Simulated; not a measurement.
# Zr2N: one candidate of a structure search, part 3 of 3

Aim: relax a trial structure of Zr2N and see where it ends.

DFT PBE, scalar-relativistic, plane waves, PAW. The steps go on from the part before.

### Step 6. Changing settings: pseudopotentials.kind paw, pseudopotentials.source jth, lower_state_search light, accuracy medium, ecutwfc left out

The input, input.yaml:

```yaml
crystal:
  lattice:
    - [-1.583082692, 2.7470307084, 3.0528011603]
    - [1.583082692, -2.7470307084, 3.0528011603]
    - [1.583082692, 2.7470307084, -3.0528011603]
  atoms:
    - { symbol: Zr, position: [0.7420607012, 0.7420607012, 0.0] }
    - { symbol: Zr, position: [0.2579392988, 0.2579392988, 0.0] }
    - { symbol: "N", position: [0.5, 0.0, 0.5] }
kpoints:
  mp_grid: { grid: [16, 16, 16] }
hamiltonian:
  xc: pbe
  pseudopotentials: { kind: paw, source: jth }
scf:
  occupations: { method: gaussian, width: 0.1 }
  lower_state_search: light
output:
  forces: true
  eigenvalues: true
  stress: true
accuracy: medium
```

The run is started by

```
> dft run input.yaml --threads 1 --pin off --max-ram 2560MiB --backend cpu --events-out ev --progress --plain --runs-dir out
```

Log, cut to the lines that bear on the results:

```text
Warning: <dir> the checks of this Zr dataset prove no rule for summing its radial tables, as where they were carried onto another mesh than they were made on, and Gregory's rule is taken, under which a leading mesh point left out moves its sums only by what lay on the interval it spanned. [...]
Warning: <dir> the checks of this N dataset prove no rule for summing its radial tables, as where they were carried onto another mesh than they were made on, and Gregory's rule is taken, under which a leading mesh point left out moves its sums only by what lay on the interval it spanned. [...]
Warning: RAYON_NUM_THREADS=1 ignored (pool sized by the plan → 1); use --threads N
[...]
Pseudopotentials: kind: paw
[...]
Free energy (F): -8745.194516 eV
[...]
E sigma→0 (E₀):  -8745.189434 eV
Entropy (-TS):   -0.010165 eV (-3.388 meV/atom)
Fermi energy:    13.536354 eV
[...]
--- Forces (eV/Å), atoms counted from 1 ---
  atom   1  Zr    -0.00000000    -0.00000000    -0.01049884
  atom   2  Zr     0.00000000     0.00000000     0.01049884
  atom   3  N      0.00000000     0.00000000     0.00000000
[...]
--- Stress (GPa, compression-positive) ---
       -0.161512       0.000000       0.000000
        0.000000       0.000432      -0.000000
        0.000000      -0.000000      -0.100308
  P = ⅓ Tr σ = -0.0871 GPa (-0.871 kbar)
--- Band table (eV; the first three rows and the last of 621) ---
  k-point 0: bands = ["-35.4727", "-35.2710", "-13.9990", "-13.8194", "-13.1755", "-13.1459", "-13.1219", "-13.0875", "-1.0260", "8.1331", "8.2018", "9.0174", "10.3205", "11.7568", "14.2503", "14.8474", "15.4022", "16.4743", "17.7501"]
[...]
```

It took 65 s on 1 thread of AMD EPYC 9R45 (Zen 5), shared host; peak memory 2.2 GiB.

```csv
run,ending,energy change,pressure (GPa),gap (eV),force (eV/Å),cycles,time
step 5,converged,-,0.0,0.00,0.00,-,87 s
variant,converged,not comparable,-0.1,0.00,0.01,8,65 s
```

Total energies don't compare across a change of potentials; pressure, gap, moments and forces, where computed, barely move.

### Step 7. Outcome

What follows sums up all 3 parts. Changes of volume or cell count from the first structure of part 1.

| quantity | value |
| --- | --- |
| symmetry at the end (tolerance 0.05 Å) | space group Immm (No. 71) |
| conventional cell | a = 3.166 Å, b = 5.494 Å, c = 6.106 Å, α = 90.00°, β = 90.00°, γ = 90.00° |
| volume | 17.70 Å³/atom |
| energy over the elements (uncorrected; H, N, O, F and Cl as molecules) | -0.52 eV/atom |
| gap on the mesh | none (metal) |

**Reading.** The symmetry goes from space group Imm2 (No. 44) to space group Immm (No. 71), and the volume per atom grows by 10.9 % from the first guess. A negative formation energy is needed for stability but isn't enough; other structures and compounds were not set against it here. No finished test with a distortion of lower symmetry is shown, so the end may be a saddle point. A spin-polarised run here lost its starting moments, which speaks against magnetism, though one start doesn't rule it out. Where forces pass 15 eV/Å atoms stand far too close, the PAW spheres overlap strongly and those numbers are rough. Other magnetic orders were not searched.
